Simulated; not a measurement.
# F- + LiF (LiF2−): an exchange reaction of three atoms

How does the energy of F- + LiF (the system F + FLi), charge −1 change over two coordinates at once? A grid of runs gives the map.

Computed with an electronic-structure code. Level: RHF-CCSD(T), frozen core/def2-TZVPD.

## 1. The part F− alone

input.yaml reads:

```yaml
crystal:
  periodic: [false, false, false]
  atoms:
    - { symbol: F, position_ang: [0.0, 0.0, 0.0] }
total_charge: -1
basis:
  gaussian: { orbitals: def2-TZVPD }
hamiltonian:
  xc: hf
correlation:
  method: ccsd_t
```

Launch:

```
> dft run input.yaml --threads 1 --pin off --max-ram 2560MiB --backend cpu --events-out ev --progress --plain --runs-dir out
```

What it wrote:

```text
Warning: RAYON_NUM_THREADS=1 ignored (pool sized by the plan → 1); use --threads N
Engine: dft, aarch64-unknown-linux-gnu
Functional definition: HF
  exchange = exact_x
  correlation = 0
257 factors; integrals over basis functions are off by at most 1.5e-4 eV
mean field evaluation 1: about -2703.7090 eV, gradient 4.3e1 eV
mean field evaluation 2: about -2703.7168 eV, gradient 4.3e1 eV
mean field evaluation 4: about -2706.3221 eV, gradient 2.5e0 eV
mean field evaluation 8: about -2706.3309 eV, gradient 3.2e-4 eV
mean field evaluation 16: about -2706.3307 eV, gradient 2.5e-1 eV
mean field -2706.33087263 eV, -99.4558251521 hartree, gradient 3.0e-6 eV, S^2 0.000000; 0 other end points of the search recorded, 0 dependent functions left out
1 core orbitals not correlated: weight in the atoms' cores, before any rotation towards them, 1.000 or more for the frozen orbitals, at most 0.000 for the correlated occupied ones
reference -2706.33087263 eV, -99.4558251521 hartree; 4, 4 occupied and 35, 35 virtual orbitals, 257 factors
second order -7.81390746 eV of doubles, -0.00000000 eV of singles
cycle   1  -7.41661809 eV  change    4.0e-1 eV  update   9.9e-2
cycle   2  -7.61657777 eV  change   -2.0e-1 eV  update   4.5e-2
cycle   3  -7.67331712 eV  change   -5.7e-2 eV  update   1.7e-2
cycle   4  -7.66508322 eV  change    8.2e-3 eV  update   5.6e-3
cycle   5  -7.66111588 eV  change    4.0e-3 eV  update   1.0e-3
cycle   6  -7.66135869 eV  change   -2.4e-4 eV  update   4.1e-4
cycle   7  -7.66124011 eV  change    1.2e-4 eV  update   8.3e-5
cycle   8  -7.66118134 eV  change    5.9e-5 eV  update   2.2e-5
cycle   9  -7.66117941 eV  change    1.9e-6 eV  update   3.3e-6
perturbative tasks: 0 of 16
perturbative correction -0.25873589 eV, -0.0095083687 hartree
Total energy: -2714.25078793 eV, -99.7468766712 hartree
```

Run time: 0.18 s. Hardware: 1 thread of Arm Neoverse V2, shared host; peak memory 0.079 GiB.

## 2. The part LiF alone

input.yaml reads:

```yaml
crystal:
  periodic: [false, false, false]
  atoms:
    - { symbol: Li, position_ang: [0.0, 0.0, 0.0] }
    - { symbol: F, position_ang: [1.88, 0.0, 0.0] }
basis:
  gaussian: { orbitals: def2-TZVPD }
hamiltonian:
  xc: hf
output:
  forces: true
correlation:
  method: ccsd_t
relax:
  f_tol: 0.003
  max_steps: 120
```

Launch:

```
> dft run input.yaml --threads 1 --pin off --max-ram 2560MiB --backend cpu --events-out ev --progress --plain --runs-dir out
```

What it wrote, cut to the lines that bear on the results:

```text
Warning: RAYON_NUM_THREADS=1 ignored (pool sized by the plan → 1); use --threads N
[...]
[... 1 set-up line as earlier in the session ...]
[...]
467 factors; integrals over basis functions are off by at most 2.9e-4 eV
[...]
mean field -2910.76763225 eV, -106.9687374961 hartree, gradient 9.3e-7 eV, S^2 0.000000; 0 other end points of the search recorded, 0 dependent functions left out
1 core orbitals not correlated: weight in the atoms' cores, before any rotation towards them, 1.000 or more for the frozen orbitals, at most 0.000 for the correlated occupied ones
reference -2910.76763225 eV, -106.9687374961 hartree; 5, 5 occupied and 51, 51 virtual orbitals, 467 factors
second order -8.53518489 eV of doubles, -0.00000000 eV of singles
cycle   1  -8.31891473 eV  change    2.2e-1 eV  update   8.0e-2
[...]
perturbative correction -0.23568549 eV, -0.0086612821 hartree
[...]
467 factors; integrals over basis functions are off by at most 3.9e-4 eV
[...]
mean field -2911.27236652 eV, -106.9872861382 hartree, gradient 7.7e-6 eV, S^2 0.000000; 1 other end points of the search recorded, 0 dependent functions left out
1 core orbitals not correlated: weight in the atoms' cores, before any rotation towards them, 1.000 or more for the frozen orbitals, at most 0.000 for the correlated occupied ones
reference -2911.27236652 eV, -106.9872861382 hartree; 5, 5 occupied and 51, 51 virtual orbitals, 467 factors
second order -8.43292216 eV of doubles, -0.00000000 eV of singles
[...]
cycle  11  -8.47728654 eV  change    9.7e-6 eV  update   4.9e-6
[...]
perturbative correction -0.21814423 eV, -0.0080166526 hartree
[...]
Total energy: -2919.96779728 eV, -107.3068373250 hartree
Atom 0 at     0.149697     0.000000     0.000000 Å, force     0.001585     0.000000    -0.000000 eV/Å
Atom 1 at     1.730303    -0.000000    -0.000000 Å, force    -0.001585    -0.000000    -0.000000 eV/Å
Dipole moment:    -1.331859     0.000000     0.000000 e Å
```

Wall time 8.7 s (1 thread of Arm Neoverse V2, shared host); peak memory 0.16 GiB.

The steps of the relaxation:

| step | energy from step 1 (eV) | largest force component (eV/Å) |
| --- | --- | --- |
| 1 | 0.0000 | 2.2175 |
| 2 | -0.3228 | 1.3841 |
| 3 | -0.3571 | 1.5935 |
| 4 | -0.4204 | 0.0171 |
| 5 | -0.4204 | 0.0016 |

The bond:

| bond | before (Å) | after (Å) | change (Å) |
| --- | --- | --- | --- |
| Li1–F2 | 1.880 | 1.581 | -0.299 |

## 3. The grid

- distance F1–Li2: 11 values from 1.504 to 3.504 Å
- distance Li2–F3: 11 values from 1.504 to 3.504 Å

Nothing else is relaxed (the angle F1–Li2–F3 is fixed at 90 degrees). Energies count from F with charge -1 far from the relaxed LiF (each part in its own basis). Points are written as (first, second).

Below, 2 of the grid's runs; all are launched alike.

## 4. Grid point (3.504 Å, 1.504 Å)

input.yaml reads:

```yaml
crystal:
  periodic: [false, false, false]
  atoms:
    - { symbol: F, position_ang: [-3.504, 0.0, 0.0] }
    - { symbol: Li, position_ang: [0.0, 0.0, 0.0] }
    - { symbol: F, position_ang: [0.0, 1.504, 0.0] }
total_charge: -1
basis:
  gaussian: { orbitals: def2-TZVPD }
hamiltonian:
  xc: hf
output:
  forces: true
correlation:
  method: ccsd_t
```

Launch:

```
> dft run input.yaml --threads 1 --pin off --max-ram 2560MiB --backend cpu --events-out ev --progress --plain --runs-dir out
```

What it wrote, cut to the lines that bear on the results:

```text
Warning: RAYON_NUM_THREADS=1 ignored (pool sized by the plan → 1); use --threads N
[...]
[... 1 set-up line as earlier in the session ...]
[...]
704 factors; integrals over basis functions are off by at most 8.5e-4 eV
[...]
mean field -5617.88083599 eV, -206.4533127862 hartree, gradient 2.9e-6 eV, S^2 0.000000; 0 other end points of the search recorded, 0 dependent functions left out
2 core orbitals not correlated: weight in the atoms' cores, before any rotation towards them, 1.000 or more for the frozen orbitals, at most 0.000 for the correlated occupied ones
reference -5617.88083599 eV, -206.4533127862 hartree; 9, 9 occupied and 86, 86 virtual orbitals, 704 factors
second order -16.22938674 eV of doubles, -0.00000000 eV of singles
cycle   1  -15.68939345 eV  change    5.4e-1 eV  update   1.2e-1
[...]
cycle  15  -16.13211149 eV  change    8.0e-8 eV  update   5.4e-6
[...]
perturbative correction -0.47642283 eV, -0.0175082162 hartree
[...]
Total energy: -5634.48937032 eV, -207.0636651651 hartree
Atom 0 at    -3.504000     0.000000     0.000000 Å, force     0.272256    -0.328199    -0.000000 eV/Å
Atom 1 at     0.000000     0.000000     0.000000 Å, force    -1.036890    -1.402570     0.000000 eV/Å
Atom 2 at     0.000000     1.504000     0.000000 Å, force     0.764634     1.730769    -0.000000 eV/Å
Dipole moment:     1.872872    -0.600155     0.000000 e Å
```

It took 24 s on 1 thread of Arm Neoverse V2, shared host; peak memory 0.49 GiB.

That is −26 kJ/mol from the zero.

## 5. The run at (1.751 Å, 1.751 Å)

input.yaml reads:

```yaml
crystal:
  periodic: [false, false, false]
  atoms:
    - { symbol: F, position_ang: [-1.751, 0.0, 0.0] }
    - { symbol: Li, position_ang: [0.0, 0.0, 0.0] }
    - { symbol: F, position_ang: [0.0, 1.751, 0.0] }
total_charge: -1
basis:
  gaussian: { orbitals: def2-TZVPD }
hamiltonian:
  xc: hf
output:
  forces: true
correlation:
  method: ccsd_t
```

Launch:

```
> dft run input.yaml --threads 1 --pin off --max-ram 2560MiB --backend cpu --events-out ev --progress --plain --runs-dir out
```

What it wrote, cut to the lines that bear on the results:

```text
Warning: RAYON_NUM_THREADS=1 ignored (pool sized by the plan → 1); use --threads N
[...]
[... 1 set-up line as earlier in the session ...]
[...]
705 factors; integrals over basis functions are off by at most 6.9e-4 eV
[...]
mean field -5618.97849540 eV, -206.4936510254 hartree, gradient 2.7e-6 eV, S^2 0.000000; 0 other end points of the search recorded, 0 dependent functions left out
2 core orbitals not correlated: weight in the atoms' cores, before any rotation towards them, 1.000 or more for the frozen orbitals, at most 0.000 for the correlated occupied ones
reference -5618.97849540 eV, -206.4936510254 hartree; 9, 9 occupied and 86, 86 virtual orbitals, 705 factors
second order -16.23907827 eV of doubles, -0.00000000 eV of singles
cycle   1  -15.73423702 eV  change    5.0e-1 eV  update   1.1e-1
[...]
cycle  13  -16.16558980 eV  change    5.2e-6 eV  update   5.3e-6
[...]
perturbative correction -0.47531581 eV, -0.0174675337 hartree
[...]
Total energy: -5635.61940100 eV, -207.1051930267 hartree
Atom 0 at    -1.751000     0.000000     0.000000 Å, force    -0.086713    -1.610376    -0.000000 eV/Å
Atom 1 at     0.000000     0.000000     0.000000 Å, force    -1.523663     1.523663    -0.000000 eV/Å
Atom 2 at     0.000000     1.751000     0.000000 Å, force     1.610376     0.086713    -0.000000 eV/Å
Dipole moment:     0.727343    -0.727343     0.000000 e Å
```

It took 23 s on 1 thread of Arm Neoverse V2, shared host; peak memory 0.5 GiB.

That is −135 kJ/mol from the zero.

## 6. All points together

66 points were computed, 55 more follow by symmetry. Energies in kJ/mol, from F with charge -1 far from the relaxed LiF (each part in its own basis):

| distance Li2–F3 (Å) ↓, distance F1–Li2 (Å) → | 1.504 | 1.604 | 1.751 | 1.922 | 2.112 | 2.316 | 2.534 | 2.762 | 3.000 | 3.248 | 3.504 |
| --- | --- | --- | --- | --- | --- | --- | --- | --- | --- | --- | --- |
| 3.504 | −26 | −34 | −24 | 4 | 40 | 80 | 118 | 153 | 184 | 210 | 232 |
| 3.248 | −34 | −42 | −33 | −7 | 28 | 66 | 102 | 135 | 164 | 189 | 210 |
| 3.000 | −43 | −53 | −45 | −21 | 12 | 48 | 83 | 114 | 141 | 164 | 184 |
| 2.762 | −55 | −66 | −60 | −37 | −6 | 27 | 60 | 89 | 114 | 135 | 153 |
| 2.534 | −69 | −81 | −77 | −57 | −28 | 3 | 33 | 60 | 83 | 102 | 118 |
| 2.316 | −83 | −97 | −96 | −79 | −53 | −24 | 3 | 27 | 48 | 66 | 80 |
| 2.112 | −96 | −113 | −114 | −101 | −78 | −53 | −28 | −6 | 12 | 28 | 40 |
| 1.922 | −105 | −124 | −130 | −120 | −101 | −79 | −57 | −37 | −21 | −7 | 4 |
| 1.751 | −102 | −125 | −135 | −130 | −114 | −96 | −77 | −60 | −45 | −33 | −24 |
| 1.604 | −83 | −110 | −125 | −124 | −113 | −97 | −81 | −66 | −53 | −42 | −34 |
| 1.504 | −52 | −83 | −102 | −105 | −96 | −83 | −69 | −55 | −43 | −34 | −26 |

The largest force on an atom (eV/Å) at each point:

| distance Li2–F3 (Å) ↓, distance F1–Li2 (Å) → | 1.504 | 1.604 | 1.751 | 1.922 | 2.112 | 2.316 | 2.534 | 2.762 | 3.000 | 3.248 | 3.504 |
| --- | --- | --- | --- | --- | --- | --- | --- | --- | --- | --- | --- |
| 3.504 | 1.89 | 1.09 | 1.96 | 2.52 | 2.67 | 2.59 | 2.40 | 2.20 | 2.00 | 1.84 | 1.70 |
| 3.248 | 2.00 | 1.26 | 2.05 | 2.59 | 2.73 | 2.66 | 2.48 | 2.29 | 2.11 | 1.96 | 1.84 |
| 3.000 | 2.13 | 1.45 | 2.17 | 2.68 | 2.82 | 2.75 | 2.59 | 2.41 | 2.24 | 2.11 | 2.00 |
| 2.762 | 2.29 | 1.67 | 2.32 | 2.80 | 2.93 | 2.87 | 2.72 | 2.55 | 2.41 | 2.29 | 2.20 |
| 2.534 | 2.49 | 1.90 | 2.48 | 2.93 | 3.06 | 3.00 | 2.86 | 2.72 | 2.59 | 2.48 | 2.40 |
| 2.316 | 2.74 | 2.12 | 2.64 | 3.06 | 3.18 | 3.13 | 3.00 | 2.87 | 2.75 | 2.66 | 2.59 |
| 2.112 | 3.06 | 2.23 | 2.72 | 3.12 | 3.23 | 3.18 | 3.06 | 2.93 | 2.82 | 2.73 | 2.67 |
| 1.922 | 3.47 | 2.11 | 2.60 | 3.00 | 3.12 | 3.06 | 2.93 | 2.80 | 2.68 | 2.59 | 2.52 |
| 1.751 | 3.99 | 2.47 | 2.15 | 2.60 | 2.72 | 2.64 | 2.48 | 2.32 | 2.17 | 2.05 | 1.96 |
| 1.604 | 4.58 | 2.93 | 2.47 | 2.11 | 2.23 | 2.12 | 1.90 | 1.67 | 1.45 | 1.26 | 1.09 |
| 1.504 | 5.07 | 4.58 | 3.99 | 3.47 | 3.06 | 2.74 | 2.49 | 2.29 | 2.13 | 2.00 | 1.89 |

## 7. Outcome

| quantity | value |
| --- | --- |
| lowest point | (1.751 Å, 1.751 Å), −135 kJ/mol |
| highest computed point | (3.504 Å, 3.504 Å), 368 kJ/mol above the lowest |
| largest force on an atom (eV/Å) | 1.09 at (1.604 Å, 3.504 Å) to 5.07 at (1.504 Å, 1.504 Å); 2.15 at the lowest point |
| time for the whole task | 27 min on 1 thread, shared host |

What this shows: The lowest computed point is at (1.751 Å, 1.751 Å), −135 kJ/mol from F with charge -1 far from the relaxed LiF (each part in its own basis). No other kind of well shows on this grid. The highest computed point, (3.504 Å, 3.504 Å), lies 368 kJ/mol above the lowest. Round the minimum the valley is somewhat tilted: raising distance F1–Li2 shifts the best value of distance Li2–F3 downwards (coupling k₁₂/√(k₁₁k₂₂) about 0.3). 
